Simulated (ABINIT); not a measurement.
# GdO (Pm-3m) in ABINIT: notebook, part 2 of 2

ABINIT 10.8.3 (patched build).

## Step 3: Hubbard U by linear response, LDA+U, collinear spin, ferromagnetic start

Input file run.abi:

```
ndtset 3

pp_dirpath "./"
pseudos "Gd.LDA_PW-JTH.xml, O.LDA_PW-JTH.xml"

structure "poscar:POSCAR"
natom 2

ecut 19.0
pawecutdg 38.0

kptopt 2
ngkpt 4 4 4
nshiftk 1
shiftk 0.0 0.0 0.0

ixc 7

nband 21
occopt 3
tsmear 0.00183747

nsppol 2
spinat
     0.0000000000     0.0000000000     7.0000000000
     0.0000000000     0.0000000000     0.0000000000
nsym 1

usepawu 1
lpawu 3 -1
upawu 0.0 0.0 eV
jpawu 0.0 0.0 eV
dmatpuopt 2

nstep 120
tolvrs 1.0e-9

prteig 0
prtebands 0
prtden 0
prtwf 0

irdwfk 1
macro_uj 1
pawujat 1
pawujv1 -0.1 eV
pawujv2 0.05 eV
pawujv3 0.1 eV
```

Input file POSCAR:

```
GdO
1.0
    2.8018137600      0.0000000000      0.0000000000
    0.0000000000      2.8018137600      0.0000000000
    0.0000000000      0.0000000000      2.8018137600
Gd O
1 1
Direct
    0.0000000000      0.0000000000      0.0000000000  Gd
    0.5000000000      0.5000000000      0.5000000000  O
```

Input file gs.abi:

```
pp_dirpath "./"
pseudos "Gd.LDA_PW-JTH.xml, O.LDA_PW-JTH.xml"

structure "poscar:POSCAR"
natom 2

ecut 19.0
pawecutdg 38.0

kptopt 2
ngkpt 4 4 4
nshiftk 1
shiftk 0.0 0.0 0.0

ixc 7

nband 21
occopt 3
tsmear 0.00183747

nsppol 2
spinat
     0.0000000000     0.0000000000     7.0000000000
     0.0000000000     0.0000000000     0.0000000000
nsym 1

usepawu 1
lpawu 3 -1
upawu 0.0 0.0 eV
jpawu 0.0 0.0 eV
dmatpuopt 2

nstep 120
tolvrs 1.0e-9

prteig 0
prtebands 0
prtden 0
```

Potentials or basis: JTH PAW LDA v2.0.

On the command line:

```
$ abinit gs.abi > log 2>&1
$ ln -s gso_WFK runi_DS1_WFK
$ ln -s gso_WFK runi_DS2_WFK
$ ln -s gso_WFK runi_DS3_WFK
$ abinit run.abi > log 2>&1
$ lruj runo_DS1_LRUJ.nc runo_DS2_LRUJ.nc runo_DS3_LRUJ.nc > lruj.log 2>&1
```

run.abo:

```text
.Version 10.8.3 of ABINIT
 DATASET    1 : space group P1 (#  1); Bravais aP (primitive triclinic)
================================================================================
 Values of the parameters that define the memory need for DATASET  1.
     intxc =       0    ionmov =       0      iscf =      17    lmnmax =      32
     lnmax =       8     mgfft =      24  mpssoang =       4    mqgrid =    3001
     natom =       2  nloc_mem =       2    nspden =       2   nspinor =       1
    nsppol =       2      nsym =       1    n1xccc =       1    ntypat =       2
    occopt =       3   xclevel =       1
       mpw =         592          nfft =       13824          nkpt =          36
 PAW method is used; the additional fine FFT grid is defined by:
   mgfftf=        30    nfftf =     27000
================================================================================
================================================================================
[... 15 lines left out ...]
 DATASET    3 : space group P1 (#  1); Bravais aP (primitive triclinic)
================================================================================
 Values of the parameters that define the memory need for DATASET  3.
     intxc =       0    ionmov =       0      iscf =      17    lmnmax =      32
     lnmax =       8     mgfft =      24  mpssoang =       4    mqgrid =    3001
     natom =       2  nloc_mem =       2    nspden =       2   nspinor =       1
    nsppol =       2      nsym =       1    n1xccc =       1    ntypat =       2
    occopt =       3   xclevel =       1
       mpw =         592          nfft =       13824          nkpt =          36
 PAW method is used; the additional fine FFT grid is defined by:
   mgfftf=        30    nfftf =     27000
================================================================================
================================================================================

--------------------------------------------------------------------------------
------------- Echo of variables that govern the present computation ------------
--------------------------------------------------------------------------------
 -outvars: echo values of preprocessed input variables --------
            acell      1.0000000000E+00  1.0000000000E+00  1.0000000000E+00 Bohr
              amu      1.57250000E+02  1.59994000E+01
         atvshift1      -0.00367   -0.00367   -0.00367   -0.00367   -0.00367
                        -0.00367   -0.00367   -0.00367   -0.00367   -0.00367
                        -0.00367   -0.00367   -0.00367   -0.00367    0.00000
                         0.00000    0.00000    0.00000    0.00000    0.00000
                         0.00000    0.00000    0.00000    0.00000    0.00000
                         0.00000    0.00000    0.00000
[... 116 lines left out ...]

- pspini: atom type   2  psp file is ./O.LDA_PW-JTH.xml
 Pseudopotential format is: paw10
 basis_size (lnmax)=  4 (lmn_size=  8), orbitals=   0   0   1   1
 Spheres core radius: rc_sph= 1.41465230
 Shapefunction is SIN type: shapef(r)=[sin(pi*r/rshp)/(pi*r/rshp)]**2
 Radius for shape functions =  1.20231231
 Compensation charge density is not taken into account in XC energy/potential

   2.08061941E+03                                ecore*ucvol(ha*bohr**3)
--------------------------------------------------------------------------------

-inwffil : will read wavefunctions from disk file runi_DS1_WFK

 ******************************************
 DFT+U Method used: FLL
 ******************************************
[... 792 lines left out ...]
-Cartesian components of stress tensor (GPa)         [Pressure=  3.6791E+01 GPa]
- sigma(1 1)= -3.67909527E+01  sigma(3 2)= -5.70289213E-07
- sigma(2 2)= -3.67909633E+01  sigma(3 1)=  3.90462182E-06
- sigma(3 3)= -3.67909597E+01  sigma(2 1)=  5.46549682E-07

== END DATASET(S) ==============================================================
================================================================================

 -outvars: echo values of variables after computation  --------
            acell      1.0000000000E+00  1.0000000000E+00  1.0000000000E+00 Bohr
           etotal1    -1.2910861472E+02
           etotal2    -1.2906916007E+02
           etotal3    -1.2905602433E+02
            fcart1    -7.3674044301E-11 -4.1846883024E-10  9.3067203396E-10
                       7.3674044301E-11  4.1846883024E-10 -9.3067203396E-10
            fcart2     2.3798942843E-09 -7.3474500075E-10 -1.0244602529E-09
                      -2.3798942843E-09  7.3474500075E-10  1.0244602529E-09
            fcart3     2.9729155565E-10 -4.7947294064E-10  8.5690279267E-10
                      -2.9729155565E-10  4.7947294064E-10 -8.5690279267E-10
            rprim      5.2946606622E+00  0.0000000000E+00  0.0000000000E+00
                       0.0000000000E+00  5.2946606622E+00  0.0000000000E+00
                       0.0000000000E+00  0.0000000000E+00  5.2946606622E+00
           strten1    -1.2367108494E-03 -1.2367106736E-03 -1.2367107598E-03
                      -6.4815677462E-11 -8.3966841639E-11 -5.4851723068E-11
           strten2    -1.2471809637E-03 -1.2471813510E-03 -1.2471811451E-03
                       3.3258363477E-11  9.5605114413E-11 -1.9714498120E-11
           strten3    -1.2504990636E-03 -1.2504994268E-03 -1.2504993046E-03
                      -1.9383736359E-11  1.3271539818E-10  1.8576846107E-11
           xangst      0.0000000000E+00  0.0000000000E+00  0.0000000000E+00
                       1.4009068800E+00  1.4009068800E+00  1.4009068800E+00
             xred      0.0000000000E+00  0.0000000000E+00  0.0000000000E+00
                       5.0000000000E-01  5.0000000000E-01  5.0000000000E-01
 Calculation completed.
```

gs.abo:

```text
.Version 10.8.3 of ABINIT
 Symmetries : space group P1 (#  1); Bravais aP (primitive triclinic)
================================================================================
 Values of the parameters that define the memory need of the present run
     intxc =       0    ionmov =       0      iscf =      17    lmnmax =      32
[... 353 lines left out ...]
           strten     -1.2437685477E-03 -1.2437524352E-03 -1.2437609252E-03
                      -9.5258939752E-11  1.5033327087E-09 -7.8207401948E-10
           xangst      0.0000000000E+00  0.0000000000E+00  0.0000000000E+00
                       1.4009068800E+00  1.4009068800E+00  1.4009068800E+00
             xred      0.0000000000E+00  0.0000000000E+00  0.0000000000E+00
                       5.0000000000E-01  5.0000000000E-01  5.0000000000E-01
 Calculation completed.
```

Wall time 2.2 min (1 thread of Arm Neoverse V2, shared host); peak memory 0.11 GiB.

Results:

```yaml
Free_energy: -3512.5084 eV
Pressure: 36.6 GPa
Band_gap_on_the_k_mesh: none (metal or under the smearing width)
Net_moment: 7.18 μB per cell
Site_moments: Gd +7.02; O +0.01 μB
Hubbard_U_from_linear_response: 5.39 eV
```

Eigenvalues of the final occupation matrices:
```csv
site,spin,trace,eigenvalues
atom 1,1,6.92,0.98 0.98 0.98 0.99 0.99 0.99 1.00
atom 1,2,0.24,0.03 0.03 0.03 0.03 0.04 0.04 0.04
```

Caveat: the k mesh is coarse (spacing up to 0.56 Å⁻¹), so the values aren't converged; the shifted atom has its images in every cell, so this scalar value isn't converged in cell size and belongs to these projectors alone; the pressure on the cell as given is tens of GPa; spin-orbit coupling is left out, which moves the levels of the heavy elements; a cell with one magnetic atom can't hold antiferromagnetic order, which such compounds often take. The state reached can hang on the start; a lower one may exist.
